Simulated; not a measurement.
# CClF3 (SMILES FC(F)(F)Cl): CCSD(T)/def2-SVPD

Aim: the electronic atomisation energy of CClF3 at CCSD(T)/def2-SVPD, from 4 runs. 

The calculation is run with an electronic-structure code.

54 further runs of the same task are left out: 9 that didn't finish, 45 set aside as unsound or not needed.

## Step 1: The system as given

The species is CClF3 (5 atoms), meant as a singlet with charge 0. SMILES: `FC(F)(F)Cl`. Geometry: relaxed at PBE0-D4/def2-TZVP.

Bond lengths: F1–C2 1.322 Å, C2–F3 1.322 Å, C2–F4 1.322 Å, C2–Cl5 1.756 Å. Angles: F1–C2–F3 108.7°, F1–C2–F4 108.7°, F1–C2–Cl5 110.2°, F3–C2–F4 108.7°, F3–C2–Cl5 110.2°, F4–C2–Cl5 110.2°.

## Step 2: The energy at CCSD(T)/def2-SVPD

Input file run.yaml:

```yaml
crystal:
  periodic: [false, false, false]
  atoms:
    - {symbol: F, position_ang: [0.213700, 0.019100, 1.326100]}
    - {symbol: C, position_ang: [-0.002200, -0.082500, 0.026100]}
    - {symbol: F, position_ang: [-1.249600, -0.474600, -0.167100]}
    - {symbol: F, position_ang: [0.811700, -0.999000, -0.468500]}
    - {symbol: Cl, position_ang: [0.276300, 1.463300, -0.758000]}
basis:
  gaussian:
    orbitals: def2-SVPD
correlation:
  method: ccsd_t
  frozen_orbitals: {C: 1, Cl: 5, F: 1}
accuracy: high
scf:
  omitted_lower_state_checks: [cluster_reference, increment]
```

Run with:

```bash
$ dft run run.yaml --threads 1 --pin off --max-ram 3480MiB --events-out events.jsonl --progress --plain --runs-dir runs
```

Output:

```text
Warning: RAYON_NUM_THREADS=1 ignored (pool sized by the plan → 1); use --threads N
[... 11 lines left out ...]
9 core orbitals not correlated: weight in the atoms' cores, before any rotation towards them, 1.000 or more for the frozen orbitals, at most 0.000 for the correlated occupied ones
[... 22 lines left out ...]
Total energy: -21665.41213779 eV, -796.1892107200 hartree
Checks for a lower state left out: cluster_reference, increment
```

It took 73 s on 1 thread of Arm Neoverse V1, shared host; peak memory 1.1 GiB.

## Step 3: The C atom at the same level

Input file input.yaml:

```yaml
crystal:
  periodic: [false, false, false]
  atoms:
    - {symbol: C, position_ang: [0.000000, 0.000000, 0.000000]}
basis:
  gaussian: {orbitals: def2-SVPD}
magnetization: {spin_polarized: true, initial_magnetization: 2}
correlation: {method: ccsd_t, frozen_orbitals: {C: 1}}
accuracy: high
scf: {omitted_lower_state_checks: [cluster_reference, increment]}
```

Run the same way, it converges to -37.72198 Eh (log not shown).

## Step 4: The Cl atom, same level

Input file run.yaml:

```yaml
crystal:
  periodic: [false, false, false]
  atoms:
    - symbol: Cl
      position_ang: [0.000000, 0.000000, 0.000000]
basis:
  gaussian: {orbitals: def2-SVPD}
magnetization: {spin_polarized: true, initial_magnetization: 1}
correlation: {method: ccsd_t, frozen_orbitals: {Cl: 5}}
accuracy: high
scf: {omitted_lower_state_checks: [cluster_reference, increment]}
```

Run the same way, it converges to -459.46538 Eh (log not shown).

## Step 5: The F atom

Input file in.yaml:

```yaml
crystal:
  periodic: [false, false, false]
  atoms:
    - symbol: F
      position_ang: [0.000000, 0.000000, 0.000000]
basis:
  gaussian: {orbitals: def2-SVPD}
accuracy: high
scf: {omitted_lower_state_checks: [cluster_reference, increment]}
correlation: {method: ccsd_t, frozen_orbitals: {F: 1}}
magnetization: {spin_polarized: true, initial_magnetization: 1}
```

Run the same way, it converges to -99.44952 Eh (log not shown).

## Step 6: Outcome

At CCSD(T)/def2-SVPD, 9 core orbitals frozen:

| quantity | value |
| --- | --- |
| molecule: total energy | -796.18921 Eh |
| molecule: correlation energy (9 core orbitals frozen) | -899.6 mEh |
| molecule: (T) correction | -23.33 mEh |
| molecule: T1 diagnostic | 0.013 |
| C atom: total energy | -37.72198 Eh |
| C atom: correlation energy (1 core orbital frozen) | -75.7 mEh |
| C atom: (T) correction | -1.31 mEh |
| C atom: ⟨S²⟩ of the reference determinant | 2.010 |
| C atom: T1 diagnostic | 0.008 |
| Cl atom: total energy | -459.46538 Eh |
| Cl atom: correlation energy (5 core orbitals frozen) | -139.2 mEh |
| Cl atom: (T) correction | -2.07 mEh |
| Cl atom: ⟨S²⟩ of the reference determinant | 0.757 |
| Cl atom: T1 diagnostic | 0.007 |
| F atom: total energy | -99.44952 Eh |
| F atom: correlation energy (1 core orbital frozen) | -159.9 mEh |
| F atom: (T) correction | -1.88 mEh |
| F atom: ⟨S²⟩ of the reference determinant | 0.754 |
| F atom: T1 diagnostic | 0.010 |
| electronic atomisation energy | 17.777 eV |

What this shows: Taking the molecule apart into free atoms costs 17.78 eV (410 kcal/mol), before zero-point energy and without spin-orbit coupling. The triples (molecule) make up 2.6 % of the correlation energy. The triples (C atom) make up 1.7 % of the correlation energy. The triples (Cl atom) make up 1.5 % of the correlation energy. The triples (F atom) make up 1.2 % of the correlation energy.
